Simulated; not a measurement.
# NiS (R3m): from the listed cell to zero pressure

Computed with an electronic-structure code (DFT PBE+U (U_eff = 6.2 eV on Ni 3d), scalar-relativistic, plane waves, PAW, unless a step's input says otherwise).

### 1 The structure to begin with

It takes space group R3m (No. 160, trigonal). The conventional cell has a = 9.619 Å, b = 9.619 Å, c = 3.150 Å, α = 90.00°, β = 90.00°, γ = 120.00°. Ni (site symmetry m) is surrounded by 5 S at 2.26 to 2.38 Å and 2 Ni at 2.53 Å. S (site symmetry m) is surrounded by 5 Ni at 2.26 to 2.38 Å.

Coordinates:

```xyz
6
Lattice="4.8095 2.7768 1.0500 -4.8095 2.7768 1.0500 0.0000 -5.5535 1.0500" Properties=species:S:1:pos:R:3 pbc="T T T"
Ni   -1.2670    0.7315    0.2772
Ni    0.0000   -1.4630    0.2772
Ni    1.2670    0.7315    0.2772
S     1.6218   -0.9363    1.9416
S     0.0000    1.8727    1.9416
S    -1.6218   -0.9363    1.9416
```

The moments start at Ni 2.00 μB.

### 2 First run, at the start cell

File input.yaml:

```yaml
crystal:
  lattice:
    - [4.8095, 2.7767661197, 1.0499666667]
    - [-4.8095, 2.7767661197, 1.0499666667]
    - [0.0, -5.5535322393, 1.0499666667]
  atoms:
    - { symbol: Ni, position: [0.00019, 0.26362, 0.00019], spin: 2.0 }
    - { symbol: Ni, position: [0.00019, 0.00019, 0.26362], spin: 2.0 }
    - { symbol: Ni, position: [0.26362, 0.00019, 0.00019], spin: 2.0 }
    - { symbol: S, position: [0.7288, 0.3916, 0.7288] }
    - { symbol: S, position: [0.7288, 0.7288, 0.3916] }
    - { symbol: S, position: [0.3916, 0.7288, 0.7288] }
basis:
  ecutwfc: 420
  ecutrho_ratio: 4
kpoints:
  mp_grid: { grid: [5, 5, 5] }
hamiltonian:
  xc: pbe
  hubbard: { sites: [{ species: Ni, l: d, u_eff: 6.2 }] }
scf:
  occupations: { method: gaussian, width: 0.05 }
output:
  forces: true
  stress: true
  eigenvalues: true
  populations: true
  hubbard: { sites: [{ species: Ni, l: d }] }
magnetization:
  spin_polarized: true
```

Run with:

```bash
$ dft run input.yaml --threads 4 --pin off --max-ram 10240MiB --backend cpu --events-out ev --progress --plain --runs-dir out
```

**Question.** How long does this run take on 4 threads of Arm Neoverse V2, shared host, and how much memory does it need?

About 63 s, with a peak of 1.1 GiB.
